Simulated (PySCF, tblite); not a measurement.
# C₆H₁₀FGa: geometry, infrared bands and NMR shifts

Wanted: the infrared bands and NMR shifts of C₆H₁₀FGa (`C=C[CH2][Ga]([F])[CH]1CC1`), by calculation.

The runs use tblite 0.8.0 and PySCF 2.14.0, with density-fitted response routines of our own; the level of theory stands in each step. All values are computed, except where a source is named. Atoms are numbered from 0 throughout.

## Step 1: The molecule as given

18 atoms, charge 0, multiplicity 1; geometry from: force field or distance geometry start.

Bonds of the start (Å): C0–C1 1.34, C1–C2 1.47, C2–Ga3 2.04, Ga3–F4 1.74, Ga3–C5 1.89, C5–C6 1.54, C6–C7 1.50, C7–C5 1.49, C0–H8 1.07, C0–H9 1.07, C1–H10 1.11, C2–H11 1.12, C2–H12 1.09, C5–H13 1.11, C6–H14 1.10, C6–H15 1.13, C7–H16 1.13, C7–H17 1.11.

## Step 2: Relaxing the molecule with GFN2-xTB

What the job is given:

```
{"job": {"kind": "relax", "xc": "GFN2-xTB", "basis": "xTB"}, "charge": 0, "multiplicity": 1}
C      2.818000     1.028100     0.924300
C      2.350000    -0.222700     0.766400
C      1.321400    -0.455900    -0.264300
Ga    -0.505500    -1.185300     0.277800
F     -1.078100    -2.172300     1.595300
C     -1.586400    -0.682900    -1.189400
C     -1.553000     0.855900    -1.202200
C     -2.823900     0.106500    -1.466900
H      3.560000     1.218800     1.664900
H      2.388700     1.781700     0.290500
H      2.739800    -1.044700     1.400100
H      1.586600    -1.401800    -0.794200
H      1.197700     0.397600    -0.938300
H     -1.149300    -1.158600    -2.097800
H     -0.940300     1.248200    -2.032700
H     -1.527000     1.367900    -0.193400
H     -3.146400     0.196300    -2.541900
H     -3.661100     0.129400    -0.739500
```

Started as:

```
$ OMP_NUM_THREADS=1 python probes_run.py task.json out
```

This one command runs all jobs of the session in turn.

What it wrote:

```text
step      E/eV     max force
  0    -648.15339    2.063
  1    -648.36131    1.276
  2    -648.48473    0.758
  3    -648.55663    0.698
  4    -648.64214    0.643
  5    -648.68650    0.613
  6    -648.72439    0.574
  7    -648.74363    0.444
  8    -648.76115    0.322
  9    -648.77774    0.446
 10    -648.79354    0.365
 11    -648.80523    0.266
 12    -648.81435    0.222
 13    -648.82368    0.339
 14    -648.83354    0.380
 15    -648.84133    0.262
 16    -648.84761    0.200
 17    -648.85396    0.222
 18    -648.86171    0.308
 19    -648.87106    0.349
 20    -648.88106    0.247
 21    -648.89127    0.248
 22    -648.90261    0.281
 23    -648.91553    0.306
 24    -648.92869    0.323
 25    -648.94188    0.269
 26    -648.95564    0.346
 27    -648.97001    0.354
 28    -648.98381    0.316
 29    -648.99592    0.282
 30    -649.00766    0.252
 31    -649.02253    0.312
 32    -649.03931    0.479
 33    -649.05091    0.570
 34    -649.07200    0.361
 35    -649.08896    0.229
 36    -649.10510    0.271
 37    -649.11903    0.319
 38    -649.13262    0.317
 39    -649.14440    0.267
 40    -649.15067    0.397
 41    -649.15924    0.217
 42    -649.16386    0.118
 43    -649.16730    0.124
 44    -649.16878    0.115
 45    -649.17147    0.142
 46    -649.17403    0.122
 47    -649.17603    0.106
 48    -649.17798    0.098
 49    -649.17966    0.113
 50    -649.18141    0.123
 51    -649.18346    0.131
 52    -649.18574    0.112
 53    -649.18781    0.105
 54    -649.18980    0.101
 55    -649.19218    0.135
 56    -649.19546    0.158
 57    -649.19948    0.156
 58    -649.20329    0.162
 59    -649.20636    0.173
 60    -649.20995    0.165
 61    -649.21410    0.188
 62    -649.21849    0.129
 63    -649.22094    0.102
 64    -649.22225    0.078
 65    -649.22296    0.073
 66    -649.22362    0.070
 67    -649.22428    0.068
 68    -649.22479    0.068
 69    -649.22542    0.065
 70    -649.22625    0.062
 71    -649.22733    0.067
 72    -649.22858    0.083
 73    -649.22993    0.088
 74    -649.23126    0.087
 75    -649.23246    0.078
 76    -649.23341    0.069
 77    -649.23412    0.058
 78    -649.23473    0.066
 79    -649.23538    0.073
 80    -649.23603    0.072
 81    -649.23665    0.066
 82    -649.23710    0.065
 83    -649.23746    0.051
 84    -649.23795    0.067
 85    -649.23871    0.091
 86    -649.23952    0.091
 87    -649.24027    0.068
 88    -649.24097    0.070
 89    -649.24192    0.083
 90    -649.24320    0.098
 91    -649.24453    0.081
 92    -649.24551    0.066
 93    -649.24624    0.065
 94    -649.24701    0.076
 95    -649.24803    0.095
 96    -649.24926    0.067
 97    -649.25004    0.056
 98    -649.25058    0.059
 99    -649.25142    0.074
100    -649.25253    0.098
101    -649.25382    0.090
102    -649.25494    0.078
103    -649.25593    0.088
104    -649.25715    0.100
105    -649.25880    0.104
106    -649.26179    0.083
107    -649.26332    0.098
108    -649.26555    0.102
109    -649.26795    0.100
110    -649.27003    0.214
111    -649.26875    0.198
112    -649.27308    0.090
113    -649.27394    0.145
114    -649.27544    0.070
115    -649.27645    0.075
116    -649.27746    0.081
117    -649.27853    0.086
118    -649.27945    0.081
119    -649.28038    0.071
120    -649.28175    0.101
121    -649.28331    0.068
122    -649.28463    0.083
123    -649.28586    0.074
124    -649.28732    0.102
125    -649.28908    0.103
126    -649.29043    0.107
127    -649.29136    0.111
128    -649.29191    0.077
129    -649.29245    0.060
130    -649.29279    0.044
131    -649.29316    0.038
132    -649.29334    0.034
133    -649.29350    0.030
134    -649.29367    0.025
135    -649.29386    0.032
136    -649.29400    0.028
137    -649.29410    0.022
138    -649.29419    0.022
139    -649.29429    0.032
140    -649.29440    0.037
141    -649.29452    0.037
142    -649.29466    0.036
143    -649.29481    0.027
144    -649.29494    0.021
145    -649.29505    0.027
146    -649.29511    0.028
147    -649.29515    0.023
148    -649.29518    0.015
149    -649.29521    0.011
150    -649.29524    0.014
151    -649.29527    0.019
152    -649.29532    0.021
153    -649.29539    0.020
154    -649.29547    0.017
155    -649.29553    0.013
156    -649.29557    0.016
157    -649.29559    0.010
158    -649.29560    0.006
```

The steps of the relaxation: (not every step is listed)

| step | energy from step 0 (eV) | largest force (eV/Å) |
| --- | --- | --- |
| 0 | 0.0000 | 2.0633 |
| 1 | -0.2079 | 1.2762 |
| 2 | -0.3313 | 0.7575 |
| 3 | -0.4032 | 0.6978 |
| 4 | -0.4888 | 0.6434 |
| 5 | -0.5331 | 0.6126 |
| 6 | -0.5710 | 0.5740 |
| 7 | -0.5902 | 0.4444 |
| 8 | -0.6078 | 0.3219 |
| 22 | -0.7492 | 0.2813 |
| 36 | -0.9517 | 0.2707 |
| 50 | -1.0280 | 0.1227 |
| 64 | -1.0689 | 0.0780 |
| 78 | -1.0813 | 0.0658 |
| 92 | -1.0921 | 0.0656 |
| 106 | -1.1084 | 0.0832 |
| 120 | -1.1284 | 0.1012 |
| 134 | -1.1403 | 0.0254 |
| 148 | -1.1418 | 0.0149 |
| 153 | -1.1420 | 0.0199 |
| 154 | -1.1421 | 0.0175 |
| 155 | -1.1421 | 0.0128 |
| 156 | -1.1422 | 0.0155 |
| 157 | -1.1422 | 0.0100 |
| 158 | -1.1422 | 0.0064 |

Distances of close pairs at the start and the end, largest changes first:

| bond | before (Å) | after (Å) | change (Å) |
| --- | --- | --- | --- |
| Ga3–C5 | 1.890 | 2.052 | +0.161 |
| C2–Ga3 | 2.040 | 2.101 | +0.061 |
| C6–H15 | 1.132 | 1.084 | -0.047 |
| C7–H16 | 1.126 | 1.081 | -0.045 |
| C5–C6 | 1.539 | 1.505 | -0.034 |
| C5–H13 | 1.115 | 1.086 | -0.029 |
| Ga3–F4 | 1.743 | 1.770 | +0.027 |
| C7–H17 | 1.109 | 1.084 | -0.025 |

The final coordinates are the input of the step that follows.

## Step 3: Harmonic vibrations with GFN2-xTB

What the job is given:

```
{"job": {"kind": "ir", "xc": "GFN2-xTB", "basis": "xTB"}, "charge": 0, "multiplicity": 1}
C      3.199066     0.514576     1.467157
C      2.433725    -0.502840     1.094452
C      1.959250    -0.726271    -0.286234
Ga    -0.044678    -0.103353    -0.391833
F     -0.620388     0.659080     1.098013
C     -1.575720    -0.165615    -1.756392
C     -2.566811     0.966796    -1.719102
C     -2.966161    -0.379637    -1.220466
H      3.520613     0.638876     2.486566
H      3.545652     1.250283     0.758331
H      2.104689    -1.227052     1.832038
H      1.981144    -1.782499    -0.566049
H      2.528867    -0.146361    -1.016223
H     -1.362235    -0.591252    -2.732514
H     -2.977263     1.321212    -2.654571
H     -2.424256     1.745047    -0.977714
H     -3.655609    -0.971092    -1.807240
H     -3.088644    -0.493579    -0.149394
```

What it wrote:

```text
mode    cm-1     km/mol
  1      19.0      0.41
  2      36.0      0.24
  3      50.1      0.24
  4      72.9      1.22
  5      99.3      4.13
  6     114.8      7.31
  7     180.6      2.30
  8     210.7     10.75
  9     225.5     20.50
 10     368.5      9.04
 11     416.8     10.95
 12     450.1     87.27
 13     461.1     37.65
 14     645.8      8.18
 15     672.9     33.17
 16     805.4      3.47
 17     819.0      8.27
 18     872.6     21.96
 19     940.9      4.91
 20     942.8      0.45
 21     962.6      7.36
 22     980.9     14.65
 23     994.5      8.91
 24    1014.5     18.57
 25    1056.9      7.45
 26    1059.7      4.75
 27    1066.6      0.50
 28    1093.2      0.54
 29    1148.4      0.01
 30    1162.3     26.55
 31    1180.1     52.42
 32    1284.9      2.30
 33    1300.9      1.59
 34    1395.6      0.87
 35    1423.2      0.63
 36    1429.2      3.69
 37    1466.0      0.18
 38    1674.0     14.39
 39    2926.9     24.01
 40    2937.2     24.56
 41    2981.8     38.41
 42    3024.2     33.83
 43    3027.6      7.44
 44    3033.0     12.56
 45    3063.5     20.62
 46    3074.3     68.27
 47    3088.4     26.63
 48    3129.4     36.35
```

Which atoms move in the most intense modes:

| cm⁻¹ | km/mol | atoms |
| --- | --- | --- |
| 450 | 87.3 | F4 55 %, Ga3 25 % |
| 461 | 37.6 | C5 26 %, Ga3 20 %, C2 18 % |
| 673 | 33.2 | H11 38 %, H12 25 %, C2 23 % |
| 1180 | 52.4 | H13 49 %, C5 17 % |
| 2982 | 38.4 | H13 92 % |
| 3024 | 33.8 | H10 91 % |
| 3074 | 68.3 | H14 48 %, H16 37 % |
| 3129 | 36.4 | H8 80 %, H9 11 % |

## Step 4: Shielding tensors: PBE0/pcSseg-1

Same as in step 3 but for these lines:

```diff
@@ -1,2 +1,2 @@
-{"job": {"kind": "ir", "xc": "GFN2-xTB", "basis": "xTB"}, "charge": 0, "multiplicity": 1}
+{"job": {"kind": "nmr", "xc": "PBE0", "basis": "pcSseg-1"}, "charge": 0, "multiplicity": 1}
 C      3.199066     0.514576     1.467157
```

Method: GIAO PBE0/pcSseg-1 NMR shielding, non-relativistic, gas phase.

What it wrote:

```text
coarse grid: 68520 points
cycle   1  E = -2258.2840525503  dE =  2.013e-01  |g| = 1.211e+00  |ddm| = 3.881e+00
cycle   2  E = -2257.9553970035  dE =  3.287e-01  |g| = 1.891e+00  |ddm| = 1.823e+00
cycle   3  E = -2258.4539290542  dE = -4.985e-01  |g| = 2.971e-01  |ddm| = 1.260e+00
cycle   4  E = -2258.4672970413  dE = -1.337e-02  |g| = 8.489e-02  |ddm| = 2.142e-01
cycle   5  E = -2258.4683018753  dE = -1.005e-03  |g| = 1.388e-02  |ddm| = 6.008e-02
cycle   6  E = -2258.4683338068  dE = -3.193e-05  |g| = 6.477e-03  |ddm| = 1.516e-02
cycle   7  E = -2258.4683442306  dE = -1.042e-05  |g| = 1.722e-03  |ddm| = 6.540e-03
cycle   8  E = -2258.4683448972  dE = -6.666e-07  |g| = 5.267e-04  |ddm| = 1.783e-03
final grid: 145864 points
cycle   9  E = -2258.4683074671  dE = -1.480e-08  |g| = 7.958e-04  |ddm| = 2.086e-03
cycle  10  E = -2258.4683072035  dE =  2.636e-07  |g| = 1.276e-03  |ddm| = 1.736e-03
cycle  11  E = -2258.4683076334  dE = -4.298e-07  |g| = 1.196e-04  |ddm| = 1.075e-03
cycle  12  E = -2258.4683076372  dE = -3.831e-09  |g| = 1.364e-05  |ddm| = 1.133e-04
cycle  13  E = -2258.4683076372  dE = -3.138e-11  |g| = 7.674e-06  |ddm| = 1.602e-05
converged SCF energy = -2258.4683076372

GIAO shielding tensors (ppm)
atom      isotropic    diamagn.    paramagn.     s11        s22        s33       span
  0 C       68.013     252.540    -184.526    -44.859     91.965    156.935    201.795
  1 C       43.299     255.306    -212.007    -80.324     46.515    163.705    244.030
  2 C      150.963     254.191    -103.228    129.391    146.372    177.127     47.736
  3 Ga    1383.538    2640.239   -1256.701   1119.366   1323.424   1707.825    588.460
  4 F      309.770     480.836    -171.066    123.577    330.204    475.529    351.952
  5 C      175.503     252.730     -77.227    133.428    169.640    223.443     90.015
  6 C      184.820     253.299     -68.479    156.363    176.041    222.056     65.693
  7 C      184.767     253.132     -68.365    156.261    176.028    222.013     65.752
  8 H       26.546      28.386      -1.840     23.227     25.630     30.781      7.554
  9 H       26.411      31.162      -4.751     22.585     25.799     30.850      8.265
 10 H       25.361      30.934      -5.573     22.792     24.630     28.662      5.870
 11 H       29.322      31.244      -1.922     25.457     28.295     34.214      8.756
 12 H       29.208      32.318      -3.110     25.805     28.489     33.330      7.524
 13 H       31.331      32.591      -1.260     24.381     28.194     41.418     17.036
 14 H       31.024      29.663       1.362     24.936     26.268     41.868     16.933
 15 H       30.872      31.769      -0.897     23.823     29.414     39.380     15.557
 16 H       31.019      29.627       1.392     24.899     26.294     41.864     16.965
 17 H       30.899      31.744      -0.844     23.848     29.383     39.467     15.619
```

It took 71 s on 1 thread of Arm Neoverse N1, shared host; peak memory 0.87 GiB.

The references, computed at this level on geometries of the same kind, shield at (ppm): ¹H TMS 31.72, ¹³C TMS 186.9, ¹⁹F CFCl3 170.9. Their shielding less the atom's gives the shift. The references are single molecules in the gas phase, so shifts against H2O, NH3, PH3, H3PO4 or CFCl3 are not on the usual liquid scales and can be off by tens of ppm. Atoms listed in one row are averaged.

| atoms | environment | σ (ppm) | δ (ppm) |
| --- | --- | --- | --- |
| C1 | alkene CH | 43.3 | 143.6 |
| C0 | terminal =CH2 carbon | 68.0 | 118.9 |
| C2 | allylic sp3 CH2 bonded to Ga | 151.0 | 36.0 |
| C5 | three-membered-ring carbon | 175.5 | 11.4 |
| C6, C7 | three-membered-ring carbon | 184.8 | 2.1 |
| H10 | hydrogen on an alkene CH | 25.36 | 6.36 |
| H9 | hydrogen on a terminal =CH2 carbon | 26.41 | 5.31 |
| H8 | hydrogen on a terminal =CH2 carbon | 26.55 | 5.17 |
| H11, H12 | hydrogen on an allylic sp3 CH2 bonded to Ga | 29.26 | 2.45 |
| H15, H17 | hydrogen on a three-membered-ring carbon | 30.89 | 0.83 |
| H14, H16 | hydrogen on a three-membered-ring carbon | 31.02 | 0.70 |
| H13 | hydrogen on a three-membered-ring carbon | 31.33 | 0.39 |
| Ga3 | Ga bonded to 2 C, F | 1384 | – |
| F4 | fluorine bonded to Ga | 309.8 | -138.8 |

The run also stored atomic charges by several schemes (e):

| atoms | Mulliken | IAO | Hirshfeld | ESP fit |
| --- | --- | --- | --- | --- |
| C0 | -0.16 | -0.34 | -0.12 | -0.75 |
| C1 | -0.22 | -0.12 | -0.05 | 0.37 |
| C2 | -0.50 | -0.51 | -0.16 | -0.80 |
| Ga3 | 1.11 | 0.98 | 0.56 | 0.97 |
| F4 | -0.52 | -0.54 | -0.32 | -0.44 |
| C5 | -0.62 | -0.41 | -0.16 | -0.54 |
| C6, C7 | -0.19 | -0.27 | -0.09 | -0.27 |

Mayer bond orders: C0–C1 1.96, C1–C2 1.04, C2–Ga3 0.82, Ga3–F4 0.80, Ga3–C5 0.77, C5–C6 0.93, C6–C7 0.98, C7–C5 0.93.

Ring of atoms C5, C6, C7: NICS(0) -43.2, NICS(1) -8.3, NICS(1)zz -24.6 ppm (means of both faces).

In rings of three or four atoms NICS is ruled by the nearby σ bonds, so it says little on aromaticity.

## Step 5: What came out

```
                                                               quantity                                         value
                              strongest single infrared mode (GFN2-xTB)                           450 cm⁻¹, 87 km/mol
                                           zero-point energy (GFN2-xTB)                                 86.3 kcal/mol
¹³C shifts against TMS (PBE0/pcSseg-1, means over atoms taken as alike)             143.6, 118.9, 36.0, 11.4, 2.1 ppm
 ¹H shifts against TMS (PBE0/pcSseg-1, means over atoms taken as alike)  6.36, 5.31, 5.17, 2.45, 0.83, 0.70, 0.39 ppm
                               ¹⁹F shifts against CFCl3 (PBE0/pcSseg-1)                                    -138.8 ppm
                                       shieldings of Ga (PBE0/pcSseg-1)                                Ga3 1383.5 ppm
```

What this shows: The optimisation took 158 steps and gained 1.142 eV; among the close pairs (by a distance rule), Ga3–C5 changed most, from 1.890 to 2.052 Å. No mode is imaginary among the 48: a minimum at this level. The strongest single mode, at 450 cm⁻¹, moves mainly F4. Unscaled tight-binding wavenumbers are off by several per cent, some by more. Its intensities can rank the bands wrongly. C1 (alkene CH) lies farthest downfield among carbon, at 143.6 ppm; as expected for a trigonal carbon in a double bond. The most deshielded hydrogen is H10 (hydrogen on an alkene CH), at 6.36 ppm: attached to an sp2 carbon and in the plane of the double bond. At PBE0/pcSseg-1: The widest tensor belongs to Ga3: span 588 ppm, with a paramagnetic part of -1257 ppm. Spin-orbit coupling is left out, which matters for shieldings and couplings at and beside the heavy atoms.
